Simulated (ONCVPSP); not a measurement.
**Zinc: generating and testing an ONCV potential**

Aim: build the potential from the settings below, then test how well it stands in for the atom: other configurations, scattering, ghost states and the plane-wave cutoff that it needs.

The numbers are computed with ONCVPSP 4.0.1.1 (patched build) (PBEsol, scalar-relativistic, spin-unpolarised reference atom).

## 1. The design

Typed settings, in words:

| Item | Value |
| --- | --- |
| element | zinc (Zn, Z = 30) |
| type | optimised norm-conserving Vanderbilt (ONCV) |
| frozen core | [Ne] |
| valence charge | 20 |
| reference configuration | 3s2 3p6 3d10 4s2 |
| partial waves | 3s+4s: rc 1.15 bohr, ncon 4, nbas 9, qcut 12.1 1/bohr, 3 projectors, debl 2 Ha; 3p: rc 0.65 bohr, ncon 4, nbas 7, qcut 11.9 1/bohr, 2 projectors, debl 0.6 Ha; 3d: rc 1.35 bohr, ncon 4, nbas 8, qcut 12 1/bohr, 2 projectors, debl 2.8 Ha |
| local potential | polynomial inside 0.55 bohr (lpopt 1, dvloc0 0 Ha) |
| core correction | Teter function, fcfact 2.25, rcfact 1.35 |

## 2. Generating the potential

Contents of Zn.dat:

```
# ATOM AND REFERENCE CONFIGURATION
# atsym  z   nc   nv     iexc    psfile
  Zn 30.00    3    4  -116133      upf
#
#   n    l    f
    1    0    2.00
    2    0    2.00
    2    1    6.00
    3    0    2.00
    3    1    6.00
    3    2   10.00
    4    0    2.00
#
# PSEUDOPOTENTIAL AND OPTIMIZATION
# lmax
    2
#
#   l,   rc,      ep,       ncon, nbas, qcut
    0    1.15    0.00    4    9   12.10
    1    0.65    0.00    4    7   11.90
    2    1.35    0.00    4    8   12.00
#
# LOCAL POTENTIAL
# lloc, lpopt,  rc(5),   dvloc0
    4    1    0.55    0.00
#
# VANDERBILT-KLEINMAN-BYLANDER PROJECTORs
# l, nproj, debl
    0    3    2.00
    1    2    0.60
    2    2    2.80
#
# MODEL CORE CHARGE
# icmod, fcfact, rcfact
    3    2.25    1.35
#
# LOG DERIVATIVE ANALYSIS
# epsh1, epsh2, depsh
   -6.00    5.00    0.04
#
# OUTPUT GRID
# rlmax, drl
    6.00    0.01
#
# TEST CONFIGURATIONS
# ncnf
    4
# nvcnf
#   n    l    f
    4
    3    0    2.00
    3    1    6.00
    3    2   10.00
    4    0    1.00
#
    4
    3    0    2.00
    3    1    6.00
    3    2   10.00
    4    0    0.00
#
    4
    3    0    2.00
    3    1    6.00
    3    2    9.00
    4    0    0.00
#
    5
    3    0    2.00
    3    1    6.00
    3    2   10.00
    4    0    1.00
    4    1    1.00
#
```

Run with:

```sh
$ oncvpsp.x < Zn.dat > Zn.out
```

The output, Zn.out (without the consistency checks and plot data):

```text
ONCVPSP  (Optimized Norm-Conservinng Vanderbilt PSeudopotential)
scalar-relativistic version 4.0.1.1, modified

#   n    l    f        energy (Ha)
    1    0    2.00    -3.4975222E+02
    2    0    2.00    -4.2529183E+01
    2    1    6.00    -3.6876660E+01
    3    0    2.00    -4.7378355E+00
    3    1    6.00    -3.0596018E+00
    3    2   10.00    -3.7369768E-01
    4    0    2.00    -2.2043144E-01

Reference configufation results
  iterations    29
  all-electron total energy (Ha)   -1.79460084D+03

Begin loop to  construct optimized pseudo wave functions
and semi-local pseudopoentials for all angular momenta

   Wellstate for l =  0  n =  5
     eigenvalue =   1.7796
     asymptotic potential =   2.2796
     half-point radius =  2.7428

Calculating optimized projector #   1

 for l=   0

    Fraction of norm inside rc  0.948858
    Optimizing pswf for qcut=  12.10 a_B^-1,  ecut=  73.16 Ha
    Residual kinetic energy error=  1.71D-07 Ha

    Energy error per electron        Cutoff
         Ha          eV             Ha
         0.01000     0.27211       34.03
         0.00100     0.02721       46.13
         0.00010     0.00272       55.68
         0.00001     0.00027       62.67

Calculating optimized projector #   2

 for l=   0

    Fraction of norm inside rc  0.036985
    Optimizing pswf for qcut=  12.10 a_B^-1,  ecut=  73.16 Ha
    Residual kinetic energy error=  1.39D-07 Ha

    Energy error per electron        Cutoff
         Ha          eV             Ha
         0.01000     0.27211       11.69
         0.00100     0.02721       38.44
         0.00010     0.00272       50.96
         0.00001     0.00027       60.26

Calculating optimized projector #   3

 for l=   0

    Fraction of norm inside rc  0.060395
    Optimizing pswf for qcut=  12.10 a_B^-1,  ecut=  73.16 Ha
    Residual kinetic energy error=  4.57D-07 Ha

    Energy error per electron        Cutoff
         Ha          eV             Ha
         0.01000     0.27211       26.05
         0.00100     0.02721       43.71
         0.00010     0.00272       55.44
         0.00001     0.00027       63.96

WARNING wellstate: negative energy specified for n= 4 l=  1
WARNING scattering state with energy  0.25000000
WARNING will be used for the first projector

   Wellstate for l =  1  n =  4
     eigenvalue =   0.2500
     asymptotic potential =   0.7500
     half-point radius =  3.2287

Calculating optimized projector #   1

 for l=   1

    Fraction of norm inside rc  0.464264
    Optimizing pswf for qcut=  11.93 a_B^-1,  ecut=  71.12 Ha
    Residual kinetic energy error=  3.87D-03 Ha

    Energy error per electron        Cutoff
         Ha          eV             Ha
         0.01000     0.27211       38.63
         0.00100     0.02721      161.76
         0.00010     0.00272      322.17
         0.00001     0.00027      372.39

Calculating optimized projector #   2

 for l=   1

    Fraction of norm inside rc  0.028774
    Optimizing pswf for qcut=  11.93 a_B^-1,  ecut=  71.12 Ha
    Residual kinetic energy error=  3.26D-04 Ha

    Energy error per electron        Cutoff
         Ha          eV             Ha
         0.01000     0.27211       27.59
         0.00100     0.02721       39.01
         0.00010     0.00272      153.20
         0.00001     0.00027      448.32

   Wellstate for l =  2  n =  5
     eigenvalue =   2.4263
     asymptotic potential =   2.9263
     half-point radius =  3.1814

Calculating optimized projector #   1

 for l=   2

    Fraction of norm inside rc  0.835141
    Optimizing pswf for qcut=  11.99 a_B^-1,  ecut=  71.90 Ha
    Residual kinetic energy error=  3.28D-06 Ha

    Energy error per electron        Cutoff
         Ha          eV             Ha
         0.01000     0.27211       48.93
         0.00100     0.02721       57.04
         0.00010     0.00272       63.35
         0.00001     0.00027       69.05

Calculating optimized projector #   2

 for l=   2

    Fraction of norm inside rc  0.089634
    Optimizing pswf for qcut=  11.99 a_B^-1,  ecut=  71.90 Ha
    Residual kinetic energy error=  1.23D-05 Ha

    Energy error per electron        Cutoff
         Ha          eV             Ha
         0.01000     0.27211       47.98
         0.00100     0.02721       57.97
         0.00010     0.00272       65.67
         0.00001     0.00027       74.61

Construct Vanderbilt / Kleinmman-Bylander projectors

B matrix Hermiticity error, ll=   0
   1   2    5.5621E-04
   1   3   -9.5461E-04
   2   3    8.1155E-05

  Orthonormal projector coefficients  3.3748E+01  8.0453E+00  8.1918E-01

B matrix Hermiticity error, ll=   1
   1   2    4.5728E-04

  Orthonormal projector coefficients  2.6637E+01  8.9199E+00

B matrix Hermiticity error, ll=   2
   1   2   -3.1211E-04

  Orthonormal projector coefficients -6.2756E+00 -5.0573E+00

Model core correction analysis
  based on d2Exc/dn_idn_j

d2excae - all-electron derivatives

   -4.324473D-02   -4.037600D-02   -3.002355D-02   -1.792478D-03
   -4.037615D-02   -3.898227D-02   -2.963620D-02   -2.152193D-03
   -3.002387D-02   -2.963638D-02   -2.745683D-02   -6.310749D-03
   -1.792439D-03   -2.152084D-03   -6.309394D-03   -3.382482D-02

d2excps - pseudofunction derivatives with no core correction

   -5.186988D-02   -4.328315D-02   -3.063144D-02   -2.480213D-03
   -4.328433D-02   -4.132003D-02   -3.152344D-02   -2.395639D-03
   -3.063169D-02   -3.152360D-02   -2.864559D-02   -6.191546D-03
   -2.480525D-03   -2.395544D-03   -6.190189D-03   -3.386345D-02

rms 2nd derivative error    2.587684E-03

rmatch, rhocmatch    0.3486   71.7621

Teter function model core charge with specified parameters

d2excps - pseudofunction derivatives with core correction

   -4.321719D-02   -4.033675D-02   -2.995846D-02   -1.970624D-03
   -4.033679D-02   -3.942476D-02   -3.086975D-02   -2.230380D-03
   -2.995860D-02   -3.086987D-02   -2.833327D-02   -6.157192D-03
   -1.970586D-03   -2.230274D-03   -6.155834D-03   -3.383333D-02

rms 2nd derivative error    5.088202E-04

Pseudoatom total energy -220.291205

Diagnostic tests using Vanderbilt-Kleinman-Bylander pseudopotentials
  1 or more projectors used as specified by nproj input data

   l    rcore       rmatch      e in        delta e   norm test  slope test

   0   1.1531527   1.1881649  -4.7378355   0.0000097   1.0002629   1.0002441
   0   1.1531527   1.1881649  -0.2204314   0.0000079   1.0000580   1.0000457
   0   1.1531527   1.1881649   1.7795685   0.0001082   1.0003775   1.0003775

   1   0.6532489   0.6730829  -3.0596018  -0.0000984   1.0002518   1.0004207
   1   0.6532489   0.6730829   0.2500000   0.0001233   1.0006332   1.0006332

   2   1.3552902   1.3964398  -0.3736977  -0.0000044   1.0001413   1.0001532
   2   1.3552902   1.3964398   2.4263023   0.0000629   1.0002324   1.0002324

 Testing for bound ghosts
   n   l    E NL Schr. Eq   E Basis Diag.   E Cutoff

   1   0       -4.737826       -4.737824    337.82
   2   0       -0.220424       -0.023539    337.82

   2   1       -3.059700       -3.036500    518.49

   3   2       -0.373702       -0.371845    187.77

 Testing for highly-localized positive-energy ghosts
       l    <radius>/rc     E Basis Diag.   E Cutoff

       0        0.814440       31.952856    337.82  WARNING - GHOST(+)

Test configuration 0

   n   l     f        eae           eps        diff
   1   0  2.0000 -349.75222059
   2   0  2.0000  -42.52918286
   2   1  6.0000  -36.87665973
   3   0  2.0000   -4.73783554   -4.73782584    9.70D-06
   3   1  6.0000   -3.05960177   -3.05970016   -9.84D-05
   3   2 10.0000   -0.37369768   -0.37370207   -4.39D-06
   4   0  2.0000   -0.22043144   -0.22042356    7.89D-06

    Total energies and differences
      AE_ref= -1.79460084D+03  AE_tst= -1.79460084D+03  dif=  0.00D+00
      PS_ref= -2.20291205D+02  PS_tst= -2.20291205D+02  dif=  7.39D-13
      PSP excitation error= -7.39D-13

Test configuration 1

   n   l     f        eae           eps        diff
   1   0  2.0000 -350.10909878
   2   0  2.0000  -42.87852933
   2   1  6.0000  -37.22663779
   3   0  2.0000   -5.09328912   -5.09349607   -2.07D-04
   3   1  6.0000   -3.41559161   -3.41563060   -3.90D-05
   3   2 10.0000   -0.72736627   -0.72785675   -4.90D-04
   4   0  1.0000   -0.51395943   -0.51379664    1.63D-04

    Total energies and differences
      AE_ref= -1.79460084D+03  AE_tst= -1.79423701D+03  dif=  3.64D-01
      PS_ref= -2.20291205D+02  PS_tst= -2.19927414D+02  dif=  3.64D-01
      PSP excitation error=  3.61D-05

Test configuration 2

   n   l     f        eae           eps        diff
   1   0  2.0000 -350.52298413
   2   0  2.0000  -43.28058947
   2   1  6.0000  -37.62968109
   3   0  2.0000   -5.50350710   -5.50427132   -7.64D-04
   3   1  6.0000   -3.82627288   -3.82638973   -1.17D-04
   3   2 10.0000   -1.13319042   -1.13447561   -1.29D-03

    Total energies and differences
      AE_ref= -1.79460084D+03  AE_tst= -1.79356270D+03  dif=  1.04D+00
      PS_ref= -2.20291205D+02  PS_tst= -2.19253340D+02  dif=  1.04D+00
      PSP excitation error=  2.76D-04

Test configuration 3

   n   l     f        eae           eps        diff
   1   0  2.0000 -351.31403572
   2   0  2.0000  -44.09095770
   2   1  6.0000  -38.43814232
   3   0  2.0000   -6.27376670   -6.27468991   -9.23D-04
   3   1  6.0000   -4.58887715   -4.58915079   -2.74D-04
   3   2  9.0000   -1.86279921   -1.85999484    2.80D-03

    Total energies and differences
      AE_ref= -1.79460084D+03  AE_tst= -1.79207401D+03  dif=  2.53D+00
      PS_ref= -2.20291205D+02  PS_tst= -2.17764726D+02  dif=  2.53D+00
      PSP excitation error=  3.45D-04

Test configuration 4

   n   l     f        eae           eps        diff
   1   0  2.0000 -349.83442983
   2   0  2.0000  -42.60701493
   2   1  6.0000  -36.95476703
   3   0  2.0000   -4.82001764   -4.82026319   -2.46D-04
   3   1  6.0000   -3.14202053   -3.14214273   -1.22D-04
   3   2 10.0000   -0.45426704   -0.45460711   -3.40D-04
   4   0  1.0000   -0.27236440   -0.27229850    6.59D-05
   4   1  1.0000   -0.07695347   -0.07693751    1.60D-05

    Total energies and differences
      AE_ref= -1.79460084D+03  AE_tst= -1.79441244D+03  dif=  1.88D-01
      PS_ref= -2.20291205D+02  PS_tst= -2.20102822D+02  dif=  1.88D-01
      PSP excitation error=  7.89D-06
```

It took 4.5 s on 1 thread of Intel Xeon 6975P-C, shared host.

The projector energies used in the p channel were -3.060, 0.250 Ha; the program set a typed value aside.

Partial waves on a coarse radial grid (AE all-electron, PS pseudo):

```
r (bohr)    3p AE   3p PS   3d AE   3d PS
   0.068  -0.4999  0.0415  0.0512  0.0057
   0.135  -0.6580  0.1610  0.2259  0.0420
   0.202  -0.3410  0.3445  0.4520  0.1299
   0.270   0.1508  0.5644  0.6654  0.2770
   0.338   0.6077  0.7881  0.8316  0.4700
   0.405   0.9433  0.9924  0.9431  0.6796
   0.473   1.1555  1.1586  1.0079  0.8801
   0.540   1.2552  1.2535  1.0333  1.0370
   0.608   1.2742  1.2738  1.0307  1.1369
   0.675   1.2369  1.2366  1.0085  1.1713
   0.742   1.1652  1.1649  0.9739  1.1498
   0.810   1.0727  1.0724  0.9309  1.0868
   0.878   0.9716  0.9714  0.8838  1.0018
   0.945   0.8708  0.8706  0.8357  0.9131
   1.013   0.7720  0.7718  0.7869  0.8297
   1.080   0.6806  0.6804  0.7397  0.7593
   1.148   0.5954  0.5953  0.6936  0.7002
   1.215   0.5195  0.5194  0.6501  0.6515
   1.283   0.4506  0.4505  0.6083  0.6083
   1.350   0.3904  0.3904  0.5695  0.5694
   1.418   0.3367  0.3367  0.5324  0.5324
   1.485   0.2904  0.2903  0.4982  0.4982
   1.553   0.2494  0.2494  0.4658  0.4657
   1.620   0.2144  0.2144  0.4360  0.4359
   1.688   0.1836  0.1836  0.4077  0.4076
   1.755   0.1574  0.1574  0.3817  0.3817
```

Densities times 4π (e/bohr³); a dash where the program caps the true core:

```
r (bohr)  pseudo valence  true core  model core
   0.068           18.98          –       151.1
   0.202           38.27          –        89.2
   0.338            67.6      87.16       28.75
   0.473           83.39      7.125       4.296
   0.608           69.95     0.5469      0.1601
   0.742           43.67    0.04199    0.001992
   0.878            22.7   0.003112   0.0006415
   1.013           11.28  0.0002393    0.000145
   1.148           5.907  1.878e-05   7.918e-06
   1.283           3.377  1.533e-06   1.574e-05
   1.418           2.074      1e-07           0
   1.553           1.352          0           0
   1.688            0.93          0           0
```

## 3. Transferability, from the output's test configurations

The tests as a table, with energies relative to 3s2 3p6 3d10 4s2.

| valence configuration | charge | ΔE all-electron (eV) | error AE − PS (meV) |
| --- | --- | --- | --- |
| 3s2 3p6 3d10 4s1 | +1 | 9.900 | +1.0 |
| 3s2 3p6 3d10 4s0 | +2 | 28.249 | +7.5 |
| 3s2 3p6 3d9 4s0 | +3 | 68.758 | +9.4 |
| 3s2 3p6 3d10 4s1 4p1 | 0 | 5.126 | +0.2 |

## 4. Scattering by logarithmic derivatives

Taken from the files of the generation run. The phase is arctan(r·R′/R) of the radial function R, unwrapped, with energies in Ha. A pole is an energy at which the radial function vanishes at the test radius. The pseudo phase is shifted by a multiple of π to meet the all-electron one at the reference energy. Levels narrower than the energy grid can be missing from the poles. The last column is the largest difference on the grid between −0.5 and +0.5 Ha.

| channel | radius (bohr) | reference (Ha) | poles AE | poles PS | window around the reference with phases within 0.05 rad (Ha) | largest difference near zero (rad) |
| --- | --- | --- | --- | --- | --- | --- |
| s | 1.17 | -0.22 | -3.99 | -3.99 | the whole range | 0.000 |
| p | 0.66 | -3.06 | none | none | the whole range | 0.000 |
| d | 1.37 | -0.37 | 0.22 | 0.22 | the whole range | 0.000 |

Phases (rad) along the scan:

```
E (Ha)    p AE    p PS    s AE    s PS
 -5.96  -0.376  -0.376   0.422   0.422
 -5.40  -0.514  -0.514  -0.604  -0.603
 -4.84  -0.640  -0.640  -1.259  -1.259
 -4.28  -0.752  -0.752  -1.500  -1.500
 -3.72  -0.850  -0.850  -1.621  -1.621
 -3.16  -0.935  -0.935  -1.700  -1.700
 -2.60  -1.009  -1.009  -1.762  -1.762
 -2.04  -1.072  -1.072  -1.818  -1.818
 -1.48  -1.128  -1.128  -1.875  -1.875
 -0.92  -1.176  -1.176  -1.937  -1.937
 -0.36  -1.219  -1.218  -2.013  -2.013
  0.20  -1.256  -1.256  -2.109  -2.109
  0.76  -1.290  -1.290  -2.242  -2.242
  1.32  -1.320  -1.320  -2.433  -2.433
  1.88  -1.347  -1.347  -2.717  -2.717
  2.44  -1.372  -1.372  -3.101  -3.101
  3.00  -1.394  -1.394  -3.511  -3.511
  3.56  -1.415  -1.415  -3.840  -3.840
  4.12  -1.434  -1.434  -4.064  -4.064
  4.68  -1.452  -1.452  -4.215  -4.215
```

## 5. Convergence and ghost test

From the same output: the cutoffs (Ha) at which the residual kinetic energy of the hardest occupied pseudo-wave falls to 1 and 0.1 mHa per electron are 162 Ha and 322 Ha.

The program's own ghost test: no bound ghost flagged; GHOST(+) flagged for s at 869.5 eV.

Cutoff (Ha) at which the first wave of each channel reaches a given error (Ha per electron):

```
  error     s      p     d
1.0e-02  34.0   38.6  48.9
3.2e-03  40.8   75.9  53.2
1.0e-03  46.1  161.8  57.0
3.2e-04  51.3  286.3  60.6
1.0e-04  55.7  322.2  63.4
3.2e-05  59.4  348.2  66.2
1.0e-05  62.7  372.4  69.0
```

## 6. What came out

| quantity | value |
| --- | --- |
| cutoffs for 1 and 0.1 mHa per electron, occupied waves | 162 Ha and 322 Ha |
| bound ghosts | none found |
| GHOST(+) flags | s at 869 eV |
| largest test error (AE − PS) | +9.4 meV, for 3s2 3p6 3d9 4s0 |
| largest phase difference near zero energy, channels read | 0.000 rad |
| rms error of d²Exc/dn², without and with the model core | 2.59 and 0.51 mHa |
| projector energies reset by the program | p: -3.060, 0.250 Ha |

What this shows: By total energies transferability is good: the largest error is 9.4 meV on 68.8 eV, for 3s2 3p6 3d9 4s0. The potential is very hard: the looser tolerance needs 162 Ha. At the looser tolerance the 3p wave is the slowest; 3d needs 57 Ha. The program's ghost test flags no bound state. Near zero energy the phases of the channels with partial waves agree within 0.001 rad. The program also flags highly localised states, GHOST(+) (s). All of this concerns the isolated atom, not yet a solid.
